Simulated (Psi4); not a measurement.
# TiHCl3O (SMILES Cl[Ti](Cl)(Cl)O): TPSS/def2-SVP

What is the vertical singlet–triplet gap of TiHCl3O at TPSS/def2-SVP? 

The results are computed with Psi4 1.11.

14 further runs of the same task are left out: 12 that didn't finish, 2 set aside as unsound or not needed.

## (1) The structure to begin with

TiHCl3O has 6 atoms, charge 0, and is taken as a singlet. SMILES: `Cl[Ti](Cl)(Cl)O`. The coordinates come from a PBE0-D4/def2-TZVP relaxation.

Bond lengths: Cl1–Ti2 2.179 Å, Ti2–Cl3 2.179 Å, Ti2–Cl4 2.180 Å, Ti2–O5 1.745 Å, O5–H6 0.958 Å. Angles: Cl1–Ti2–Cl3 108.5°, Cl1–Ti2–Cl4 110.3°, Cl1–Ti2–O5 109.1°, Cl3–Ti2–Cl4 110.3°, Cl3–Ti2–O5 109.1°, Cl4–Ti2–O5 109.5°, Ti2–O5–H6 146.9°.

## (2) Energy and forces at TPSS/def2-SVP

File cl3hoti.py:

```python
import psi4

psi4.set_memory(2200000000)
psi4.set_num_threads(1)
psi4.set_output_file('output.dat', False)

m = psi4.geometry("""
0 1
Cl
Ti 1 2.178993
Cl 2 2.178883 1 108.52943
Cl 2 2.17971 3 110.27077 1 -120.8943
O 2 1.744728 3 109.12654 1 118.83634
H 5 0.957836 2 146.86831 3 -58.12783
symmetry c1
no_reorient
no_com
""")

options = {'basis': 'def2-SVP', 'puream': True, 'e_convergence': 1e-09, 'd_convergence': 1e-08, 'scf_type': 'pk', 'dft_radial_points': 99, 'dft_spherical_points': 590}
psi4.set_options(options)

result, w = psi4.gradient("tpss", return_wfn=True)
psi4.oeprop(w, "MAYER_INDICES", "DIPOLE", "WIBERG_LOWDIN_INDICES", title="TPSS")
print('gradient / Eh bohr^-1')
print(result.np.round(6))
print(f'energy = {w.energy():.10f} Eh')
```

Command:

```console
$ python cl3hoti.py
```

output.dat:

```text
[...]
  Running in c1 symmetry.
[...]
  Nuclear repulsion =  537.727189304694207
[...]
  Multiplicity = 1
[...]
  Nalpha       = 41
  Nbeta        = 41
[...]
    Number of basis functions: 104
[...]
   @RKS iter   1: -2305.35043341475375   -3.02926e-01   8.58861e-03 ADIIS/DIIS
[...]
   @RKS iter  15: -2305.68140078812121   -1.36424e-12   1.72067e-09 DIIS
[...]
    Orbital Energies [Eh]
    ---------------------
    Doubly Occupied:
       1A   -178.239873     2A   -100.974786     3A   -100.974602
       4A   -100.971820     5A    -19.674999     6A    -18.945393
       7A    -16.409423     8A    -16.408843     9A    -16.408752
      10A     -9.249576    11A     -9.249398    12A     -9.246662
      13A     -7.031323    14A     -7.031151    15A     -7.028554
      16A     -7.028517    17A     -7.028384    18A     -7.028205
      19A     -7.028020    20A     -7.025724    21A     -7.025098
      22A     -2.341756    23A     -1.486360    24A     -1.479773
      25A     -1.479348    26A     -0.934219    27A     -0.756868
      28A     -0.749713    29A     -0.747764    30A     -0.497882
      31A     -0.355834    32A     -0.354538    33A     -0.354203
      34A     -0.342815    35A     -0.341498    36A     -0.325030
[...]
  @RKS Final Energy: -2305.68140078812121
   => Energetics <=
    Nuclear Repulsion Energy =            537.7271893046942068
    One-Electron Energy =               -4246.2338275208385312
    Two-Electron Energy =                1538.7552360565086929
    DFT Exchange-Correlation Energy =    -135.9299986284856345
    Empirical Dispersion Energy =           0.0000000000000000
    VV10 Nonlocal Energy =                  0.0000000000000000
    Total Energy =                      -2305.6814007881212092
[...]
  -Total Gradient:
     Atom            X                  Y                   Z
    ------   -----------------  -----------------  -----------------
       1        0.000341769158    -0.000096840950     0.004907449967
       2        0.000209452816    -0.000468305133    -0.000332790993
       3        0.000347022955     0.004610410182    -0.001651083608
       4       -0.003928838515    -0.002638949628    -0.001896965947
       5       -0.011762142865    -0.001036333854    -0.000584999875
       6        0.014855247021    -0.000364753223    -0.000440103978
[...]
 Multipole Moments:
 ------------------------------------------------------------------------------------
     Multipole            Electronic (a.u.)      Nuclear  (a.u.)        Total (a.u.)
 ------------------------------------------------------------------------------------
 L = 1.  Multiply by 2.5417464519 to convert [e a0] to [Debye]
 Dipole X            :          1.6359271           -2.6969168           -1.0609897
 Dipole Y            :         -0.7394221            0.9690992            0.2296771
 Dipole Z            :         -0.5349655            0.7100349            0.1750694
 Magnitude           :                                                    1.0995909
[...]
```

On the terminal:

```text
gradient / Eh bohr^-1
[[ 3.4200e-04 -9.7000e-05  4.9070e-03]
 [ 2.0900e-04 -4.6800e-04 -3.3300e-04]
 [ 3.4700e-04  4.6100e-03 -1.6510e-03]
 [-3.9290e-03 -2.6390e-03 -1.8970e-03]
 [-1.1762e-02 -1.0360e-03 -5.8500e-04]
 [ 1.4855e-02 -3.6500e-04 -4.4000e-04]]
energy = -2305.6814007881 Eh
```

Run time: 71 s. Hardware: 1 thread of Intel Xeon Platinum 8259CL at 2.50GHz (Skylake/Cascade Lake), shared host; peak memory 1 GiB.

## (3) The triplet at the same level

File input.json:

```json
{
 "schema_name": "qcschema_input",
 "schema_version": 1,
 "molecule": {
  "schema_name": "qcschema_molecule",
  "schema_version": 2,
  "symbols": ["Cl", "Ti", "Cl", "Cl", "O", "H"],
  "geometry": [-3.07883629, -1.57098602, 2.57153931, -0.15227413, -0.65662314, -0.17702954, 3.32085351, -2.57562112, 0.92231863, -1.31033609, -1.84951275, -3.94565366, 0.36261955, 2.59996079, -0.16523765, 0.85801125, 4.05276334, 0.79404402],
  "molecular_charge": 0,
  "molecular_multiplicity": 3,
  "fix_symmetry": "c1",
  "fix_com": true,
  "fix_orientation": true
 },
 "driver": "gradient",
 "model": {
  "method": "tpss",
  "basis": "def2-SVP"
 },
 "keywords": {
  "reference": "uks",
  "puream": true,
  "e_convergence": 1e-09,
  "d_convergence": 1e-08,
  "scf_type": "pk",
  "dft_radial_points": 99,
  "dft_spherical_points": 590,
  "maxiter": 100
 }
}
```

Command:

```console
$ psi4 --qcschema input.json -n 1 --memory 2200MB
```

stdout, shortened:

```text
[...]
  Running in c1 symmetry.
[...]
  Nuclear repulsion =  537.727169688534332
[...]
  Multiplicity = 3
[...]
  Nalpha       = 42
  Nbeta        = 40
[...]
    Number of basis functions: 104
[...]
   @UKS iter   1: -2305.22152952201486   -1.73857e-01   8.11651e-03 ADIIS/DIIS
[...]
   @UKS iter  27: -2305.53333962517627   -3.63798e-12   7.47646e-09 DIIS
[...]
   @S^2 Observed:                2.002472867E+00
[...]
  @UKS Final Energy: -2305.53333962517627
   => Energetics <=
    Nuclear Repulsion Energy =            537.7271696885343317
    One-Electron Energy =               -4247.9905770118029977
    Two-Electron Energy =                1540.7772390858763174
    DFT Exchange-Correlation Energy =    -136.0471713877839477
    Empirical Dispersion Energy =           0.0000000000000000
    VV10 Nonlocal Energy =                  0.0000000000000000
    Total Energy =                      -2305.5333396251762679
[...]
 Multipole Moments:
 ------------------------------------------------------------------------------------
     Multipole            Electronic (a.u.)      Nuclear  (a.u.)        Total (a.u.)
 ------------------------------------------------------------------------------------
 L = 1.  Multiply by 2.5417464519 to convert [e a0] to [Debye]
 Dipole X            :         17.9687772          -17.7524840            0.2162932
 Dipole Y            :         92.2713524          -91.5272976            0.7440549
 Dipole Z            :         12.5115727          -12.1030343            0.4085384
 Magnitude           :                                                    0.8759589
[...]
  -Total Gradient:
     Atom            X                  Y                   Z
    ------   -----------------  -----------------  -----------------
       1        0.028929104176     0.012271908713    -0.030609232985
       2        0.000059747585    -0.010401936339     0.019317143558
       3       -0.033845795789     0.021276427729    -0.015119585809
       4        0.011639722727     0.014038148405     0.030858433136
       5       -0.002658231068    -0.024942502104     0.004851516182
       6       -0.004140544633    -0.012293683365    -0.009342522507
[...]
```

The result, in JSON:

```text
{
 "driver": "gradient",
 "model": {
  "method": "tpss",
  "basis": "def2-SVP"
 },
 "success": true,
 "return_result": [0.028929104175526618, 0.012271908713222656, -0.030609232985054288, 5.974758484444953e-05, -0.010401936338645293, 0.01931714355786083, -0.03384579578936038, 0.021276427729068965, -0.015119585808614132, 0.01163972272722831, 0.014038148404872188, 0.03085843313582312, -0.0026582310675295068, -0.02494250210379878, 0.004851516181849369, -0.004140544632635593, -0.012293683364788421, -0.00934252250744283],
 "properties": {
  "calcinfo_nbasis": 104,
  "calcinfo_nmo": 104,
  "calcinfo_nalpha": 42,
  "calcinfo_nbeta": 40,
  "calcinfo_natom": 6,
  "nuclear_repulsion_energy": 537.7271696885343,
  "return_energy": -2305.5333396251763,
  "return_gradient": [0.028929104175526618, 0.012271908713222656, -0.030609232985054288, 5.974758484444953e-05, -0.010401936338645293, 0.01931714355786083, -0.03384579578936038, 0.021276427729068965, -0.015119585808614132, 0.01163972272722831, 0.014038148404872188, 0.03085843313582312, -0.0026582310675295068, -0.02494250210379878, 0.004851516181849369, -0.004140544632635593, -0.012293683364788421, -0.00934252250744283],
  "scf_one_electron_energy": -4247.990577011803,
  "scf_two_electron_energy": 1540.7772390858763,
  "scf_xc_energy": -136.04717138778395,
  "scf_dipole_moment": [0.21629320104322503, 0.7440548925344075, 0.4085383903108699],
  "scf_total_energy": -2305.5333396251763,
  "scf_total_gradient": [0.028929104175526618, 0.012271908713222656, -0.030609232985054288, 5.974758484444953e-05, -0.010401936338645293, 0.01931714355786083, -0.03384579578936038, 0.021276427729068965, -0.015119585808614132, 0.01163972272722831, 0.014038148404872188, 0.03085843313582312, -0.0026582310675295068, -0.02494250210379878, 0.004851516181849369, -0.004140544632635593, -0.012293683364788421, -0.00934252250744283],
  "scf_iterations": 27
 }
}
```

It took 2.8 min on 1 thread of Intel Xeon Platinum 8259CL at 2.50GHz (Skylake/Cascade Lake), shared host; peak memory 1 GiB.

## (4) Outcome

Level: TPSS/def2-SVP.

| quantity | value |
| --- | --- |
| singlet: total energy | -2305.68140 Eh |
| singlet: dipole moment | 2.79 D |
| singlet: HOMO energy | -7.85 eV |
| singlet: LUMO energy | -3.99 eV |
| singlet: HOMO–LUMO gap | 3.86 eV |
| singlet: largest force on an atom | 0.764 eV/Å |
| triplet: total energy | -2305.53334 Eh |
| triplet: dipole moment | 2.23 D |
| triplet: HOMO energy (highest over α and β) | -3.38 eV |
| triplet: ⟨S²⟩ | 2.002 |
| triplet: largest force on an atom | 2.256 eV/Å |
| vertical energy of the triplet above the singlet | 4.029 eV |

**Reading.** At this shape the triplet lies 4.03 eV (93 kcal/mol) above the singlet. The largest force (singlet) is 0.76 eV/Å: the shape isn't a stationary point for this species at this level.
